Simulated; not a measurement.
A first try at a ranking of structure types by relaxed energy of ScAg3 on several prototypes, using the program's Python interface.

The script, `prototypes.py`:
```python
"""ScAg3 on common prototypes, each relaxed."""

import warnings

import dft as az
import numpy as np
import pandas as pd
import spglib


def cu3au(A, B, a):
    return (
        az.Lattice.cubic(a)
        .space_group(221)
        .atom(A, [0, 0, 0])
        .atom(B, [0, 0.5, 0.5])
    )


def reo3(A, B, a):
    return (
        az.Lattice.cubic(a)
        .space_group(221)
        .atom(A, [0, 0, 0])
        .atom(B, [0.5, 0, 0])
    )


def fe3al(a_site, b_site, a):
    return (
        az.Lattice.fcc(a)
        .space_group(225)
        .atom(a_site, [0, 0, 0])
        .atom(b_site, [0.5, 0.5, 0.5])
        .atom(b_site, [0.25, 0.25, 0.25])
        .primitive()
    )


def solve(name, crystal):
    calc = (
        crystal.calculation()
        .basis(18 * az.Ha)
        .functional("pbesol")
        .kpoints(spacing=0.27)
        .occupations("fermi_dirac", width=0.1)
        .correlation("mp2")
        .stress()
        .band_table()
    )
    calc = calc.relax(force_tolerance=0.03, max_steps=30, cell=True)
    return calc.run()


def pressure_gpa(outcome):
    return float(np.trace(outcome.report["stress_gpa"]) / 3)


def space_group(outcome):
    sites = outcome.report["lattice"]["sites"]
    kinds = sorted({site["symbol"] for site in sites})
    cell = (outcome.lattice.cell_ang, [site["position_frac"] for site in sites], [kinds.index(site["symbol"]) for site in sites])
    return spglib.get_spacegroup(cell, symprec=0.01)


def main() -> None:
    # a is a first guess in angstrom
    warnings.simplefilter("ignore", az.DeckWarning)

    phases = {}
    phases["Cu3Au"] = cu3au("Sc", "Ag", 4.18)
    phases["ReO3"] = reo3("Sc", "Ag", 4.57)
    phases["Fe3Al"] = fe3al("Sc", "Ag", 6.64)

    done = {}
    for name, crystal in phases.items():
        try:
            done[name] = solve(name, crystal)
        except az.NonConvergedError as error:
            print(name, "did not converge:", str(error)[:120])

    energy = {name: o.report["energy_sigma0_ev"] / len(o.lattice.sites) for name, o in done.items()}
    lowest = min(energy.values())
    rows = [(name, len(o.lattice.sites), 1000 * (energy[name] - lowest), pressure_gpa(o), space_group(o)) for name, o in done.items()]
    rows.sort(key=lambda row: row[2])
    print(pd.DataFrame(rows, columns=["phase", "atoms", "dE (meV/atom)", "P (GPa)", "space group"]).round(4).to_string(index=False))
    print("order:", " < ".join(row[0] for row in rows))


if __name__ == "__main__":
    main()
```

`python prototypes.py` gives:
```text
Traceback (most recent call last):
  File "prototypes.py", line 91, in <module>
    main()
    ~~~~^^
  File "prototypes.py", line 78, in main
    done[name] = solve(name, crystal)
                 ~~~~~^^^^^^^^^^^^^^^
  File "prototypes.py", line 52, in solve
    return calc.run()
           ~~~~~~~~^^
  ...
dft.RefusalError: invalid value for `correlation`: it needs basis.gaussian or hamiltonian.integrals
```
(Library frames cut from the traceback.)

What is wrong, and how is it mended?

The fault: a wavefunction method is asked of a plane-wave crystal. The change:

`prototypes.py`
```python
"""ScAg3 on common prototypes, each relaxed."""

import warnings

import dft as az
import numpy as np
import pandas as pd
import spglib


def cu3au(A, B, a):
    return (
        az.Lattice.cubic(a)
        .space_group(221)
        .atom(A, [0, 0, 0])
        .atom(B, [0, 0.5, 0.5])
    )


def reo3(A, B, a):
    return (
        az.Lattice.cubic(a)
        .space_group(221)
        .atom(A, [0, 0, 0])
        .atom(B, [0.5, 0, 0])
    )


def fe3al(a_site, b_site, a):
    return (
        az.Lattice.fcc(a)
        .space_group(225)
        .atom(a_site, [0, 0, 0])
        .atom(b_site, [0.5, 0.5, 0.5])
        .atom(b_site, [0.25, 0.25, 0.25])
        .primitive()
    )


def solve(name, crystal):
    calc = (
        crystal.calculation()
        .basis(18 * az.Ha)
        .functional("pbesol")
        .kpoints(spacing=0.27)
        .occupations("fermi_dirac", width=0.1)
        .stress()
        .band_table()
    )
    calc = calc.relax(force_tolerance=0.03, max_steps=30, cell=True)
    return calc.run()


def pressure_gpa(outcome):
    return float(np.trace(outcome.report["stress_gpa"]) / 3)


def space_group(outcome):
    sites = outcome.report["lattice"]["sites"]
    kinds = sorted({site["symbol"] for site in sites})
    cell = (outcome.lattice.cell_ang, [site["position_frac"] for site in sites], [kinds.index(site["symbol"]) for site in sites])
    return spglib.get_spacegroup(cell, symprec=0.01)


def main() -> None:
    # a is a first guess in angstrom
    warnings.simplefilter("ignore", az.DeckWarning)

    phases = {}
    phases["Cu3Au"] = cu3au("Sc", "Ag", 4.18)
    phases["ReO3"] = reo3("Sc", "Ag", 4.57)
    phases["Fe3Al"] = fe3al("Sc", "Ag", 6.64)

    done = {}
    for name, crystal in phases.items():
        try:
            done[name] = solve(name, crystal)
        except az.NonConvergedError as error:
            print(name, "did not converge:", str(error)[:120])

    energy = {name: o.report["energy_sigma0_ev"] / len(o.lattice.sites) for name, o in done.items()}
    lowest = min(energy.values())
    rows = [(name, len(o.lattice.sites), 1000 * (energy[name] - lowest), pressure_gpa(o), space_group(o)) for name, o in done.items()]
    rows.sort(key=lambda row: row[2])
    print(pd.DataFrame(rows, columns=["phase", "atoms", "dE (meV/atom)", "P (GPa)", "space group"]).round(4).to_string(index=False))
    print("order:", " < ".join(row[0] for row in rows))


if __name__ == "__main__":
    main()
```

The mended script runs so:

Output of `python prototypes.py`:
```text
phase  atoms  dE (meV/atom)  P (GPa) space group
Fe3Al      4         0.0000  -0.0110 Fm-3m (225)
Cu3Au      4       114.0744  -0.0032 Pm-3m (221)
 ReO3      4      1536.7803   0.0379 Pm-3m (221)
order: Fe3Al < Cu3Au < ReO3
```

For the metals among these phases the mesh is modest: differences between phases can be off by up to 40 meV an atom. Pressure is positive in compression. The cells are built on prototypes, so most aren't the phase found in nature. Rows bear the name of their start, and a relaxation keeps or raises the symmetry. Differences under about 40 meV an atom lie within the error of mesh and functional. Timing: 68 s on 1 thread of Arm Neoverse V2, with other jobs on the host, peak memory 0.6 GiB.

(Lines on the test bed's own set-up are left out of the output.)
